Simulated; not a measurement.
# La2NbF3: a trial structure relaxed, part 2 of 3

The task: take a trial cell of La2NbF3 to zero force and stress.

DFT PBE, scalar-relativistic, plane waves, PAW. The steps go on from the part before.

### 3 A loose first relaxation

input.yaml reads:

```yaml
crystal:
  lattice:
    - [4.25634217, 0.0, 0.0]
    - [0.0, 4.25634217, 0.0]
    - [0.0, 0.0, 6.09460402]
  atoms:
    - { symbol: La, position: [0.0, 0.5, 0.0] }
    - { symbol: La, position: [0.5, 0.0, 0.0] }
    - { symbol: Nb, position: [0.5, 0.5, 0.5] }
    - { symbol: F, position: [0.5, 0.5, 0.0] }
    - { symbol: F, position: [0.0, 0.0, 0.08059247] }
    - { symbol: F, position: [0.0, 0.0, 0.91940753] }
basis:
  ecutwfc: 420
kpoints:
  mp_grid: { grid: [4, 4, 4] }
hamiltonian:
  xc: pbe
scf:
  occupations: { method: gaussian, width: 0.1 }
  lower_state_search: "off"
output:
  forces: true
  stress: true
  eigenvalues: true
  populations: true
magnetization:
  spin_polarized: true
relax:
  adjacent_minimum: "off"
  f_tol: 0.04
  max_steps: 70
  cell: { stress_tol: 0.4 }
```

Run with:

```
dft run input.yaml --threads 1 --pin off --max-ram 2560MiB --backend cpu --events-out ev --progress --plain --runs-dir out
```

Log:

```text
Warning: RAYON_NUM_THREADS=1 ignored (pool sized by the plan → 1); use --threads N
La: projections on atomic orbitals take those of the free atom [Kr 4d10] 4f0 5s2 5p6 5d1 6s2, of charge +0.00 (hamiltonian.pseudopotentials.projection_atoms); the dataset's partial waves leave at most 1.9e-5 of an orbital's norm unspanned inside its sphere
band count auto-derived: 36 (N_el = 56.0; filled up to band 28; 34 by the electrons, moments and atoms)
Engine: dft, aarch64-unknown-linux-gnu
Pseudopotentials: kind: paw
Pseudopotential: La, paw, valence charge 11, recommended cutoff 420 eV (normal), La.paw
Pseudopotential: Nb, paw, valence charge 13, recommended cutoff 420 eV (normal), Nb.paw
Pseudopotential: F, paw, valence charge 7, recommended cutoff 420 eV (normal), F.paw
Functional definition: PBE
  parameter kappa = 0.804
  parameter beta = 0.06672455060314922
  exchange = pbe_x(kappa = kappa, mu = beta*pi^2/3)
  correlation = pbe_c(beta = beta)
Crystal: 6 atoms, lattice volume = 110.413 Å³
Basis set: ecut = 420 eV, 2165 PW (Γ), exchange–correlation on 60×60×90 points (8 copies of the dense FFT grid, shifted against one another)
Bands: 36, of which v1, the nominal top of the filled ones, is band 28 counted from 1 (27 counted from 0)
Symmetry: 16 space group operations
Space group: P4/mmm (ITA 123), of the structure as read, at distance tolerance 4.8e-5 Å
k-points: 18 of 64
Non-local potential: La, projectors of the file, l = 0: 3, l = 1: 2, l = 2: 2, l = 3: 3
Non-local potential: Nb, projectors of the file, l = 0: 3, l = 1: 2, l = 2: 2, l = 3: 1
Non-local potential: F, projectors of the file, l = 0: 2, l = 1: 2, l = 2: 1
PAW form: soft (Blöchl's): semilocal exchange-correlation on the pseudo side does not see the compensation charge
PAW one-centre angular grid: La, 590 points (default); XC on 64 Gauss nodes
PAW one-centre angular grid: Nb, 590 points (default); XC on 64 Gauss nodes
PAW one-centre angular grid: F, 110 points (default); XC on 64 Gauss nodes
Initial density: superposition of atomic densities (chi_scale 0.1, normalization cell, long waves kept (reshape's long-wave potential 0.31 eV rms))
Initial wavefunctions: pseudopotential atomic-orbital guess
Functional: x = pbe(κ = 0.804, μ = 0.2195149727645171), c = pbe(β = 0.06672455060314922)
SCF iter   1: F=—  HF=-19487.635121 eV  |F-HF|=—  |Δ(HF+E_count)|=         —  Δρ=1.88e-1 (↑1.88e-1 ↓1.88e-1)  dr2=3.10e2  dr2_m=0.00e0  M=0.000 μB ∫|m|=0.000 μB  β_m=0.30  ethr=3.10e-3  ⟨swp⟩=7.6  Hψ=2909  notcnv=0
preconditioner: auto → Kerker (q_TF=auto, 2.436 Å⁻¹)  [metal: Δε(μ)=0.059 eV  Ē_g=9.227 eV  σ=0.100 eV  W_gap=0.30  n_scr=28 (ndim 8)  ℏωp=22.4 eV  f_vac=0.017  D(μ)=7.91/eV (n_scr^D=90)]
spin=Collinear: Kerker preconditioning applied to the charge; magnetization (m = ρ↑ − ρ↓) channel mixes plain (no charge-response kernel on spin).
SCF iter   2: F=—  HF=-19453.753463 eV  |F-HF|=—  |Δ(HF+E_count)|=    3.39e1  Δρ=5.71e-2 (↑5.71e-2 ↓5.71e-2)  dr2=2.19e1  dr2_m=0.00e0  M=0.000 μB ∫|m|=0.000 μB  β_m=0.33  ethr=3.10e-3  ⟨swp⟩=5.3  Hψ=2926  notcnv=0  defer=43
SCF iter   3: F=—  HF=-19449.838293 eV  |F-HF|=—  |Δ(HF+E_count)|=    3.92e0  Δρ=3.91e-2 (↑3.91e-2 ↓3.91e-2)  dr2=1.14e1  dr2_m=0.00e0  M=0.000 μB ∫|m|=0.000 μB  β_m=0.49  ethr=3.10e-3  ⟨swp⟩=5.2  Hψ=1632  notcnv=0  defer=39
SCF iter   4: F=—  HF=-19447.258145 eV  |F-HF|=—  |Δ(HF+E_count)|=    2.58e0  Δρ=1.73e-2 (↑1.73e-2 ↓1.73e-2)  dr2=3.35e0  dr2_m=0.00e0  M=0.000 μB ∫|m|=0.000 μB  β_m=0.57  ethr=3.10e-3  ⟨swp⟩=4.1  Hψ=1502  notcnv=0  defer=38
SCF iter   5: F=—  HF=-19441.613191 eV  |F-HF|=—  |Δ(HF+E_count)|=    5.64e0  Δρ=6.29e-2 (↑6.29e-2 ↓5.45e-2)  dr2=3.48e0  dr2_m=3.03e0  M=7.849 μB ∫|m|=7.849 μB  ethr=3.10e-3  ⟨swp⟩=4.7  Hψ=1490  notcnv=0  defer=33
Mixer restart at iter 5: flushing history
SCF iter   6: F=—  HF=-19445.776652 eV  |F-HF|=—  |Δ(HF+E_count)|=         —  Δρ=2.52e-2 (↑1.96e-2 ↓2.52e-2)  dr2=7.44e-1  dr2_m=2.91e-1  M=5.664 μB ∫|m|=5.665 μB  β_m=0.57  ethr=3.10e-3  ⟨swp⟩=6.6  Hψ=3511  notcnv=0  defer=72
SCF iter   7: F=—  HF=-19445.932980 eV  |F-HF|=—  |Δ(HF+E_count)|=   1.56e-1  Δρ=1.83e-2 (↑1.83e-2 ↓1.46e-2)  dr2=4.56e-1  dr2_m=2.18e-1  M=4.639 μB ∫|m|=4.641 μB  β_m=0.79  ethr=1.33e-3  ⟨swp⟩=6.7  Hψ=3220  notcnv=0  defer=72
SCF iter   8: F=—  HF=-19446.117658 eV  |F-HF|=—  |Δ(HF+E_count)|=   1.85e-1  Δρ=9.77e-3 (↑9.77e-3 ↓7.83e-3)  dr2=1.80e-1  dr2_m=6.02e-2  M=3.983 μB ∫|m|=3.983 μB  β_m=0.89  ethr=8.14e-4  ⟨swp⟩=4.9  Hψ=2200  notcnv=0  defer=68
SCF iter   9: F=—  HF=-19446.246963 eV  |F-HF|=—  |Δ(HF+E_count)|=   1.29e-1  Δρ=4.79e-3 (↑4.79e-3 ↓4.21e-3)  dr2=1.30e-1  dr2_m=1.19e-2  M=3.154 μB ∫|m|=3.181 μB  β_m=0.87  ethr=3.22e-4  ⟨swp⟩=3.3  Hψ=2579  notcnv=0  defer=66
SCF iter  10: F=—  HF=-19446.284941 eV  |F-HF|=—  |Δ(HF+E_count)|=   3.80e-2  Δρ=3.86e-3 (↑3.86e-3 ↓2.83e-3)  dr2=1.16e-2  dr2_m=8.32e-3  M=2.786 μB ∫|m|=2.879 μB  β_m=0.94  ethr=2.32e-4  ⟨swp⟩=2.8  Hψ=1692  notcnv=0  defer=68
SCF iter  11: F=—  HF=-19446.312960 eV  |F-HF|=—  |Δ(HF+E_count)|=   2.80e-2  Δρ=2.03e-3 (↑2.03e-3 ↓1.89e-3)  dr2=1.44e-2  dr2_m=7.83e-4  M=2.413 μB ∫|m|=2.691 μB  β_m=0.86  ethr=2.07e-5  ⟨swp⟩=3.2  Hψ=2713  notcnv=0  defer=70
SCF iter  12: F=—  HF=-19446.312057 eV  |F-HF|=—  |Δ(HF+E_count)|=   9.02e-4  Δρ=9.04e-4 (↑9.04e-4 ↓7.29e-4)  dr2=2.92e-3  dr2_m=2.01e-4  M=2.285 μB ∫|m|=2.619 μB  β_m=0.90  ethr=2.07e-5  ⟨swp⟩=2.2  Hψ=2194  notcnv=0  defer=62
SCF iter  13: F=—  HF=-19446.312434 eV  |F-HF|=—  |Δ(HF+E_count)|=   3.76e-4  Δρ=4.34e-4 (↑4.34e-4 ↓3.65e-4)  dr2=8.19e-4  dr2_m=8.23e-5  M=2.328 μB ∫|m|=2.614 μB  β_m=0.94  ethr=5.21e-6  ⟨swp⟩=2.2  Hψ=2100  notcnv=0  defer=62
SCF iter  14: F=—  HF=-19446.312540 eV  |F-HF|=—  |Δ(HF+E_count)|=   1.06e-4  Δρ=1.95e-4 (↑1.95e-4 ↓1.19e-4)  dr2=4.50e-5  dr2_m=1.80e-5  M=2.303 μB ∫|m|=2.581 μB  β_m=0.96  ethr=1.46e-6  ⟨swp⟩=3.2  Hψ=2464  notcnv=0  defer=63
SCF iter  15: F=—  HF=-19446.311809 eV  |F-HF|=—  |Δ(HF+E_count)|=   7.31e-4  Δρ=9.04e-5 (↑9.04e-5 ↓4.54e-5)  dr2=1.27e-5  dr2_m=4.15e-6  M=2.288 μB ∫|m|=2.565 μB  β_m=0.98  ethr=8.03e-8  ⟨swp⟩=3.4  Hψ=2433  notcnv=0  defer=64
SCF iter  16: F=—  HF=-19446.311820 eV  |F-HF|=—  |Δ(HF+E_count)|=   1.04e-5  Δρ=3.39e-5 (↑2.63e-5 ↓3.39e-5)  dr2=1.24e-6  dr2_m=7.48e-7  M=2.293 μB ∫|m|=2.563 μB  β_m=0.99  ethr=2.26e-8  ⟨swp⟩=2.7  Hψ=2248  notcnv=0  defer=64
SCF iter  17: F=—  HF=-19446.311822 eV  |F-HF|=—  |Δ(HF+E_count)|=   2.71e-6  Δρ=2.58e-5 (↑2.58e-5 ↓6.00e-6)  dr2=2.48e-6  dr2_m=2.11e-7  M=2.289 μB ∫|m|=2.559 μB  β_m=0.99  ethr=2.21e-9  ⟨swp⟩=3.7  Hψ=2435  notcnv=0  defer=64
iter 18 did not close the SCF: its close was put off for a magnetic moment that had not settled (scf_convergence_deferred on its scf_iter line)
SCF iter  18: F=-19446.311823 eV  HF=-19446.311823 eV  |F-HF|=3.77e-8  |Δ(HF+E_count)|=   2.69e-7  Δρ=6.21e-6 (↑6.21e-6 ↓3.80e-6)  dr2=8.81e-8  dr2_m=1.92e-8  M=2.289 μB ∫|m|=2.557 μB  β_m=0.99  ethr=1.79e-10  ⟨swp⟩=18.5  Hψ=9151  notcnv=0
iter 19 did not close the SCF: its close was put off for a magnetic moment that had not settled (scf_convergence_deferred on its scf_iter line)
SCF iter  19: F=-19446.311823 eV  HF=-19446.311823 eV  |F-HF|=2.74e-8  |Δ(HF+E_count)|=   7.38e-8  Δρ=3.22e-6 (↑3.22e-6 ↓1.07e-6)  dr2=3.84e-8  dr2_m=3.02e-9  M=2.288 μB ∫|m|=2.556 μB  β_m=1.00  ethr=1.57e-10  ⟨swp⟩=4.0  Hψ=4926  notcnv=0
SCF iter  20: F=-19446.311823 eV  HF=-19446.311823 eV  |F-HF|=6.11e-10  |Δ(HF+E_count)|=   3.55e-9  Δρ=6.31e-7 (↑4.71e-7 ↓6.31e-7)  dr2=2.45e-9  dr2_m=9.61e-11  M=2.288 μB ∫|m|=2.556 μB  ethr=6.85e-11  ⟨swp⟩=3.1  Hψ=4563  notcnv=0
SCF 1 converged in 20 iterations: F = -19446.311823 eV  dr2 = 2.45e-9
relax step   1: F+E_penalty+E_count = -19446.31182274 eV  Δ(F+E_penalty+E_count) = +0.000e0 eV  max|allowed force component| = 6.421e1 eV/Å  Δτ_max = 0.0000 Å  P = +83.665 GPa  Ω = 110.413 Å³  (20 SCF iters, dr2 threshold 1.00e-7 eV, accepted)
[... from here on, the SCF cycles and remarks between the steps are left out ...]
relax step   2: F+E_penalty+E_count = -19464.99813153 eV  Δ(F+E_penalty+E_count) = -1.869e1 eV  max|allowed force component| = 3.633e1 eV/Å  Δτ_max = 0.1674 Å  P = +43.796 GPa  Ω = 121.290 Å³  energy of the carried Pulay correction = -3.102e-2 eV  (18 SCF iters, dr2 threshold 6.00e-7 eV, accepted)
relax step   3: F+E_penalty+E_count = -19475.10383149 eV  Δ(F+E_penalty+E_count) = -1.011e1 eV  max|allowed force component| = 9.663e0 eV/Å  Δτ_max = 0.1697 Å  P = +14.167 GPa  Ω = 135.113 Å³  energy of the carried Pulay correction = -6.649e-2 eV  (13 SCF iters, dr2 threshold 6.00e-7 eV, accepted)
relax step   4: F+E_penalty+E_count = -19476.46302033 eV  Δ(F+E_penalty+E_count) = -1.359e0 eV  max|allowed force component| = 4.555e0 eV/Å  Δτ_max = 0.0562 Å  P = +4.405 GPa  Ω = 144.838 Å³  energy of the carried Pulay correction = -8.918e-2 eV  (12 SCF iters, dr2 threshold 6.00e-7 eV, accepted)
relax step   5: F+E_penalty+E_count = -19477.22020757 eV  Δ(F+E_penalty+E_count) = -7.572e-1 eV  max|allowed force component| = 2.126e0 eV/Å  Δτ_max = 0.1167 Å  P = +2.259 GPa  Ω = 140.827 Å³  energy of the carried Pulay correction = -8.003e-2 eV  (12 SCF iters, dr2 threshold 6.00e-7 eV, accepted)
relax step   6: F+E_penalty+E_count = -19477.53418917 eV  Δ(F+E_penalty+E_count) = -3.140e-1 eV  max|allowed force component| = 2.937e-1 eV/Å  Δτ_max = 0.1269 Å  P = -0.078 GPa  Ω = 139.100 Å³  energy of the carried Pulay correction = -7.600e-2 eV  (11 SCF iters, dr2 threshold 6.00e-7 eV, accepted)
relax step   7: F+E_penalty+E_count = -19477.60798501 eV  Δ(F+E_penalty+E_count) = -7.380e-2 eV  max|allowed force component| = 8.022e-2 eV/Å  Δτ_max = 0.0581 Å  P = +0.733 GPa  Ω = 134.345 Å³  energy of the carried Pulay correction = -6.462e-2 eV  (11 SCF iters, dr2 threshold 6.00e-7 eV, accepted)
relax step   8: F+E_penalty+E_count = -19477.65590103 eV  Δ(F+E_penalty+E_count) = -4.792e-2 eV  max|allowed force component| = 7.035e-2 eV/Å  Δτ_max = 0.0598 Å  P = +0.797 GPa  Ω = 130.274 Å³  energy of the carried Pulay correction = -5.453e-2 eV  (11 SCF iters, dr2 threshold 6.00e-7 eV, accepted)
relax step   9: F+E_penalty+E_count = -19477.69086467 eV  Δ(F+E_penalty+E_count) = -3.496e-2 eV  max|allowed force component| = 5.779e-3 eV/Å  Δτ_max = 0.0223 Å  P = -0.280 GPa  Ω = 129.009 Å³  energy of the carried Pulay correction = -5.132e-2 eV  (10 SCF iters, dr2 threshold 6.00e-7 eV, accepted)
relax step  10: F+E_penalty+E_count = -19477.78893977 eV  Δ(F+E_penalty+E_count) = -9.808e-2 eV  max|allowed force component| = 7.599e-2 eV/Å  Δτ_max = 0.0532 Å  P = -1.535 GPa  Ω = 124.149 Å³  energy of the carried Pulay correction = -3.869e-2 eV  (14 SCF iters, dr2 threshold 6.00e-7 eV, accepted)
relax step  11: F+E_penalty+E_count = -19477.99134141 eV  Δ(F+E_penalty+E_count) = -2.024e-1 eV  max|allowed force component| = 2.418e-1 eV/Å  Δτ_max = 0.0516 Å  P = -0.782 GPa  Ω = 118.017 Å³  energy of the carried Pulay correction = -2.199e-2 eV  (11 SCF iters, dr2 threshold 6.00e-7 eV, accepted)
relax step  12: F+E_penalty+E_count = -19478.13515168 eV  Δ(F+E_penalty+E_count) = -1.438e-1 eV  max|allowed force component| = 2.522e-1 eV/Å  Δτ_max = 0.0595 Å  P = +0.222 GPa  Ω = 112.298 Å³  energy of the carried Pulay correction = -5.593e-3 eV  (11 SCF iters, dr2 threshold 6.00e-7 eV, accepted)
relax step  13: F+E_penalty+E_count = -19478.13762476 eV  Δ(F+E_penalty+E_count) = -2.473e-3 eV  max|allowed force component| = 1.426e-1 eV/Å  Δτ_max = 0.0288 Å  P = -0.292 GPa  Ω = 112.383 Å³  energy of the carried Pulay correction = -5.844e-3 eV  (8 SCF iters, dr2 threshold 6.00e-7 eV, accepted)
relax step  14: F+E_penalty+E_count = -19478.13959391 eV  Δ(F+E_penalty+E_count) = -1.969e-3 eV  max|allowed force component| = 2.239e-3 eV/Å  Δτ_max = 0.0090 Å  P = +0.001 GPa  Ω = 112.143 Å³  energy of the carried Pulay correction = -5.136e-3 eV  (6 SCF iters, dr2 threshold 6.00e-7 eV, accepted)
relax step  15: F+E_penalty+E_count = -19478.45511267 eV  Δ(F+E_penalty+E_count) = -3.155e-1 eV  max|allowed force component| = 1.490e-2 eV/Å  Δτ_max = 0.0000 Å  P = +3.254 GPa  Ω = 112.143 Å³  stress off target by 4.89e0 GPa  SCF on the basis re-selected at this cell (its energy is not comparable with the rows above)  (9 SCF iters)
relax step  16: F+E_penalty+E_count = -19478.51402254 eV  Δ(F+E_penalty+E_count) = -5.891e-2 eV  max|allowed force component| = 1.333e-2 eV/Å  Δτ_max = 0.0037 Å  P = +1.093 GPa  Ω = 114.808 Å³  energy of the carried Pulay correction = -5.748e-3 eV  (11 SCF iters, dr2 threshold 6.00e-7 eV, accepted)
relax step  17: F+E_penalty+E_count = -19478.51501356 eV  Δ(F+E_penalty+E_count) = -9.910e-4 eV  max|allowed force component| = 1.525e-3 eV/Å  Δτ_max = 0.0002 Å  P = -0.439 GPa  Ω = 117.093 Å³  energy of the carried Pulay correction = -1.177e-2 eV  (9 SCF iters, dr2 threshold 6.00e-7 eV, accepted)
relax step  18: F+E_penalty+E_count = -19478.51854016 eV  Δ(F+E_penalty+E_count) = -3.527e-3 eV  max|allowed force component| = 1.693e-3 eV/Å  Δτ_max = 0.0005 Å  P = +0.005 GPa  Ω = 116.416 Å³  energy of the carried Pulay correction = -9.880e-3 eV  (7 SCF iters, dr2 threshold 6.00e-7 eV, accepted)
relax step  19: F+E_penalty+E_count = -19478.53046988 eV  Δ(F+E_penalty+E_count) = -1.193e-2 eV  max|allowed force component| = 3.873e-4 eV/Å  Δτ_max = 0.0000 Å  P = +0.074 GPa  Ω = 116.416 Å³  stress off target by 1.43e-1 GPa  SCF on the basis re-selected at this cell (its energy is not comparable with the rows above)  (6 SCF iters)
basis re-selected at this cell: Δ(F+E_penalty+E_count) = -1.193e-2 eV, ΔP = +0.069 GPa vs the last step (what re-selecting the basis moved, of the pressure what is left beyond the Pulay correction that the steps carried, after the strain that the cell walked since its last selection, with what the two solves' SCF thresholds leave and, on support functions, any second-order correction that the steps lacked; it is no measure of the basis error at this ecutwfc). This SCF's stress stands 1.43e-1 GPa from its target on what of the cell is left free (relax.cell.stress_tol is 4.00e-1 GPa) and its largest allowed force component is 3.87e-4 eV/Å (relax.f_tol is 4.00e-2 eV/Å): within both
SCF converged after 6 iterations
Magnetization: 2.5162 μB (29.2581 up, 26.7419 down)
Absolute magnetization: 2.7059 μB (∫|ρ↑−ρ↓|, with the PAW one-centre terms)
Spin contamination: 0.1266 ħ² per cell (⟨S²⟩ above its minimum at these occupations)
Per-site moments (μB) at R_I (Å): [(0.036311297810469566, 1.032646609616973), (0.0363112978104695, 1.032646609616973), (1.1284706391905848, 0.957832910971684), (0.023927762799765637, 0.957832910971684), (0.017249256114010077, 0.9150562253603982), (0.017249256114010073, 0.9150562253603982)]
Free energy (F): -19478.530470 eV
Harris-Foulkes:  -19478.530470 eV  (|F-HF|=8.11e-10)
Internal energy: -19478.514401 eV  (E = F + TS)
E sigma→0 (E₀):  -19478.522436 eV
Entropy (-TS):   -0.016069 eV (-2.678 meV/atom)
Fermi energy:    11.473717 eV
--- Per-component energies (eV) ---
  E_band       = -263.794227
  E_kinetic    = 1399.024167
  E_local      = -3470.876878  (includes V_loc(G=0)·N_el)
  E_nonlocal   = 538.652492
  E_hartree    = 1258.661229
  E_xc         = -691.504235
  E_vxc        = -812.323415  (∫ρ·V_xc dr)
  E_paw        = -14510.389258  (= ΣΔE_a)
  E_vpaw       = -435.601088  (= ΣTr[D̂ρ^β])
  E_aug_tail   = 0.006192  (compensation charges beyond the density's cutoff)
  E_ewald      = -4002.088110
  E_smearing   = -0.016069  (= −TS)
  E_closure    = 0.000000  (closes the sum)
  Σ components = -19478.530470   (vs F -19478.530470, Δ=0.00e0)
--- Forces (eV/Å), atoms counted from 1 ---
  atom   1  La    -0.00000000     0.00000000     0.00000000
  atom   2  La     0.00000000     0.00000000     0.00000000
  atom   3  Nb    -0.00000000     0.00000000     0.00000000
  atom   4  F      0.00000000    -0.00000000     0.00000000
  atom   5  F     -0.00000000    -0.00000000    -0.00038728
  atom   6  F      0.00000000     0.00000000     0.00038728
  max |Σ_I F_I| component: 7.89e-30 eV/Å
--- Stress (GPa, compression-positive) ---
        0.143356      -0.000000       0.000000
       -0.000000       0.143356       0.000000
        0.000000       0.000000      -0.064647
  P = ⅓ Tr σ = 0.0740 GPa (0.740 kbar)
--- Band table (eV; the first three rows and the last of 36) ---
  k-point 0 ↑: bands = ["-43.9201", "-21.9046", "-21.5555", "-20.2952", "-20.0451", "-20.0451", "-16.4520", "-12.3640", "-11.4954", "-6.3728", "-6.3728", "-5.3386", "-5.1334", "-5.1197", "-5.1197", "2.1235", "2.9123", "2.9123", "4.8849", "6.2470", "6.2470", "6.2971", "6.2971", "8.7051", "8.9493", "9.5146", "9.5146", "9.6160", "9.7838", "11.6553", "12.4906", "12.7930", "12.7966", "12.7966", "13.0444", "13.0444"]
[... 3 lines left out ...]
--- Relaxed structure (17 steps of the walk, 17 accepted, 2 SCFs on fresh bases) ---
  F+E_penalty+E_count = -19478.53046988 eV   max|allowed force component| = 3.873e-4 eV/Å   (the final SCF, on the basis selected at the relaxed cell)
  cell:  # Å, volume = 116.4156 Å³
    - [5.006771440567142, 1.4016841477887454e-33, -8.2285622798744e-33]
    - [2.08517203699621e-33, 5.006771440567142, 2.6698745672166577e-33]
    - [-1.2118818385939925e-32, 3.8229605657513206e-33, 4.644038356226347]
  atoms:
    - { symbol: La, position: [2.7130727513200783e-33, 0.5, 5.692653600739777e-19] }
    - { symbol: La, position: [0.5, 1.5244037593111987e-33, 5.692653600739782e-19] }
    - { symbol: Nb, position: [0.5, 0.5, 0.49999999999999994] }
    - { symbol: F, position: [0.5, 0.5, 5.692653600739782e-19] }
    - { symbol: F, position: [4.727866320741808e-33, -9.330215028981081e-34, 0.23883503450307145] }
    - { symbol: F, position: [3.240325221199031e-33, -7.63339719737988e-34, 0.7611649654969286] }
--- Löwdin populations: 6 sites ---
  site symbol       q [e]    m [muB]
     0     La     10.4508     0.0986
     1     La     10.4508     0.0986
     2     Nb     12.8559     2.2491
     3      F      7.2572     0.0171
     4      F      7.4346     0.0187
     5      F      7.4346     0.0187
  spilling = 0.002074 (of n_electrons = 56.000000)
```

Wall time 5.9 min (1 thread of Arm Neoverse V1, shared host); peak memory 0.48 GiB.

The steps of the relaxation:

| step | energy from step 1 (eV/cell) | largest force component (eV/Å) | pressure (GPa) | volume (Å³) |
| --- | --- | --- | --- | --- |
| 1 | 0.0000 | 64.2091 | 83.66 | 110.41 |
| 2 | -18.6863 | 36.3267 | 43.80 | 121.29 |
| 3 | -28.7920 | 9.6629 | 14.17 | 135.11 |
| 4 | -30.1512 | 4.5553 | 4.41 | 144.84 |
| 5 | -30.9084 | 2.1256 | 2.26 | 140.83 |
| 6 | -31.2224 | 0.2937 | -0.08 | 139.10 |
| 7 | -31.2962 | 0.0802 | 0.73 | 134.34 |
| 8 | -31.3441 | 0.0704 | 0.80 | 130.27 |
| 9 | -31.3790 | 0.0058 | -0.28 | 129.01 |
| 10 | -31.4771 | 0.0760 | -1.54 | 124.15 |
| 11 | -31.6795 | 0.2418 | -0.78 | 118.02 |
| 12 | -31.8233 | 0.2522 | 0.22 | 112.30 |
| 13 | -31.8258 | 0.1426 | -0.29 | 112.38 |
| 14 | -31.8278 | 0.0022 | 0.00 | 112.14 |
| 15 | -32.1433 | 0.0149 | 3.25 | 112.14 |
| 16 | -32.2022 | 0.0133 | 1.09 | 114.81 |
| 17 | -32.2032 | 0.0015 | -0.44 | 117.09 |
| 18 | -32.2067 | 0.0017 | 0.01 | 116.42 |
| 19 | -32.2186 | 0.0004 | 0.07 | 116.42 |

Step 1 is the start. Steps 15, 19 each repeat the geometry before them on a plane-wave basis chosen anew, so the energy can jump there without any move.

|  | before | after | change |
| --- | --- | --- | --- |
| a (Å) | 4.256 | 5.007 | +17.6 % |
| b (Å) | 4.256 | 5.007 | +17.6 % |
| c (Å) | 6.095 | 4.644 | -23.8 % |
| volume (Å³/atom) | 18.40 | 19.40 | +5.4 % |
| shortest distance (Å) | 0.982 | 2.218 | +125.8 % |
| space group (0.01 Å) | P4/mmm | P4/mmm | same |

Forces and stress were held to the start's 16 operations: a distortion of lower symmetry was not tested.

By site:

```tsv
atom	moment in the atom's sphere (μB)	Löwdin electrons
La1	0.04	10.45
La2	0.04	10.45
Nb3	1.13	12.86
F4	0.02	7.26
F5	0.02	7.43
F6	0.02	7.43
```

[end of part 2 of 3]
